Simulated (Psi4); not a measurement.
# TiH3 (SMILES [H][Ti]([H])[H]) at UHF/aug-pcseg-3 (density fitting, sweep point 4)

What is the vertical doublet–quartet gap of TiH3 at UHF/aug-pcseg-3 (density fitting, sweep point 4)? 

The results are computed with Psi4 1.11.

## (1) The system as given

TiH3: 4 atoms, total charge 0, spin state doublet. As SMILES, `[H][Ti]([H])[H]`. Geometry: a GFN2-xTB relaxation, a rough one for these elements and not checked as a minimum.

Bond lengths: Ti1–H2 1.695 Å, Ti1–H3 1.695 Å, Ti1–H4 1.695 Å. Angles: H2–Ti1–H3 120.0°, H2–Ti1–H4 120.0°, H3–Ti1–H4 120.0°.

## (2) The energy at UHF/aug-pcseg-3 (density fitting, sweep point 4)

Contents of input.inp:

```
memory 1.6 GB

molecule geom {
  0 2
  Ti    -0.000130     0.000070     0.000140
  H      1.694600    -0.027980     0.012960
  H     -0.823130     1.481870    -0.017560
  H     -0.871350    -1.453960     0.004460
  symmetry c1
}

set {
  basis     aug-pcseg-3
  reference uhf
  puream    true
  scf_type  df
  maxiter   150
}

E = energy("scf")
```

Launch:

```console
$ psi4 input.inp input.out -n 1
```

input.out, shortened:

```text
[...]
  Running in c1 symmetry.
[...]
  Nuclear repulsion =   21.145131886059932
[...]
  Multiplicity = 2
[...]
  Nalpha       = 13
  Nbeta        = 12
[...]
    Number of basis functions: 275
[...]
   @DF-UHF iter   1:  -850.03490441997485   -8.30589e-01   9.65727e-04 ADIIS/DIIS
[...]
   @DF-UHF iter  10:  -850.08422321846842   -6.86333e-08   1.98952e-07 DIIS
[...]
   @S^2 Observed:                7.612610573E-01
[...]
    Orbital Energies [Eh]
    ---------------------
    Alpha Occupied:
       1A   -183.306409     2A    -21.511573     3A    -17.882328
       4A    -17.882222     5A    -17.881434     6A     -2.981541
       7A     -1.928593     8A     -1.922903     9A     -1.877504
      10A     -0.491925    11A     -0.457534    12A     -0.415524
      13A     -0.410300
    Alpha Virtual:
      14A      0.010905    15A      0.020325    16A      0.028989
      17A      0.030033    18A      0.038061    19A      0.052383
      20A      0.052515    21A      0.057627    22A      0.058263
      23A      0.063796    24A      0.073696    25A      0.076574
[...]
  @DF-UHF Final Energy:  -850.08422321846842
   => Energetics <=
    Nuclear Repulsion Energy =             21.1451318860599322
    One-Electron Energy =               -1205.4631055221984752
    Two-Electron Energy =                 334.2337504176700804
    Total Energy =                       -850.0842232184684235
  UHF NO Occupations:
  HONO-2 :   11  A 1.9983533
  HONO-1 :   12  A 1.9971746
[...]
 Multipole Moments:
 ------------------------------------------------------------------------------------
     Multipole            Electronic (a.u.)      Nuclear  (a.u.)        Total (a.u.)
 ------------------------------------------------------------------------------------
 L = 1.  Multiply by 2.5417464519 to convert [e a0] to [Debye]
 Dipole X            :          0.0818477            0.0004874            0.0823351
 Dipole Y            :         -0.0414789           -0.0002676           -0.0417464
 Dipole Z            :          0.0020410           -0.0005351            0.0015058
 Magnitude           :                                                    0.0923260
[...]
```

Run time: 4.5 s. Hardware: 1 thread of AMD EPYC 9R45 (Zen 5), shared host; peak memory 0.5 GiB.

## (3) The quartet at the same level

Contents of input.inp:

```
memory 1.6 GB

molecule geom {
  0 4
  Ti    -0.000130     0.000070     0.000140
  H      1.694600    -0.027980     0.012960
  H     -0.823130     1.481870    -0.017560
  H     -0.871350    -1.453960     0.004460
  symmetry c1
}

set {
  reference uhf
  puream true
  scf_type df
  maxiter 150
}

E, wfn = energy('scf/aug-pcseg-3', return_wfn=True)
print_variables()
```

Launch:

```console
$ psi4 input.inp input.out -n 1
```

input.out, shortened:

```text
[...]
  Running in c1 symmetry.
[...]
  Nuclear repulsion =   21.145131886059932
[...]
  Multiplicity = 4
[...]
  Nalpha       = 14
  Nbeta        = 11
[...]
    Number of basis functions: 275
[...]
   @DF-UHF iter   1:  -849.92511265094845   -7.20797e-01   8.75697e-04 ADIIS/DIIS
[...]
   @DF-UHF iter  14:  -849.98918291489701   -6.55482e-07   4.41587e-07 DIIS
[...]
   @S^2 Observed:                3.760623522E+00
[...]
    Orbital Energies [Eh]
    ---------------------
    Alpha Occupied:
       1A   -183.168196     2A    -21.356663     3A    -17.731108
       4A    -17.730248     5A    -17.728246     6A     -2.874741
       7A     -1.845398     8A     -1.817051     9A     -1.802773
      10A     -0.675444    11A     -0.392034    12A     -0.377835
      13A     -0.372223    14A     -0.359481
    Alpha Virtual:
      15A      0.006536    16A      0.021779    17A      0.026137
      18A      0.027907    19A      0.047304    20A      0.051349
      21A      0.058944    22A      0.060046    23A      0.064348
      24A      0.065929    25A      0.081094    26A      0.083783
[...]
  @DF-UHF Final Energy:  -849.98918291489701
   => Energetics <=
    Nuclear Repulsion Energy =             21.1451318860599322
    One-Electron Energy =               -1207.9821202531859399
    Two-Electron Energy =                 336.8478054522290108
    Total Energy =                       -849.9891829148969009
  UHF NO Occupations:
  HONO-2 :   12  A 1.0000000
  HONO-1 :   13  A 1.0000000
[...]
 Multipole Moments:
 ------------------------------------------------------------------------------------
     Multipole            Electronic (a.u.)      Nuclear  (a.u.)        Total (a.u.)
 ------------------------------------------------------------------------------------
 L = 1.  Multiply by 2.5417464519 to convert [e a0] to [Debye]
 Dipole X            :         -0.9709491            0.0004874           -0.9704618
 Dipole Y            :          1.7466544           -0.0002676            1.7463868
 Dipole Z            :         -0.0192804           -0.0005351           -0.0198155
 Magnitude           :                                                    1.9980129
[...]
```

It took 4.8 s on 1 thread of AMD EPYC 9R45 (Zen 5), shared host; peak memory 0.5 GiB.

## (4) Results

At UHF/aug-pcseg-3 (density fitting, sweep point 4):

| quantity | value |
| --- | --- |
| doublet: total energy | -850.08422 Eh |
| doublet: dipole moment | 0.23 D |
| doublet: HOMO energy (highest over α and β) | -11.04 eV |
| doublet: LUMO energy (lowest over α and β) | 0.30 eV |
| doublet: ⟨S²⟩ | 0.761 |
| quartet: total energy | -849.98918 Eh |
| quartet: dipole moment | 5.08 D |
| quartet: HOMO energy (highest over α and β) | -9.26 eV |
| quartet: LUMO energy (lowest over α and β) | -1.77 eV |
| quartet: ⟨S²⟩ | 3.761 |
| vertical energy of the quartet above the doublet | 2.586 eV |

In words: At this shape the quartet lies 2.59 eV (250 kJ/mol) above the doublet.
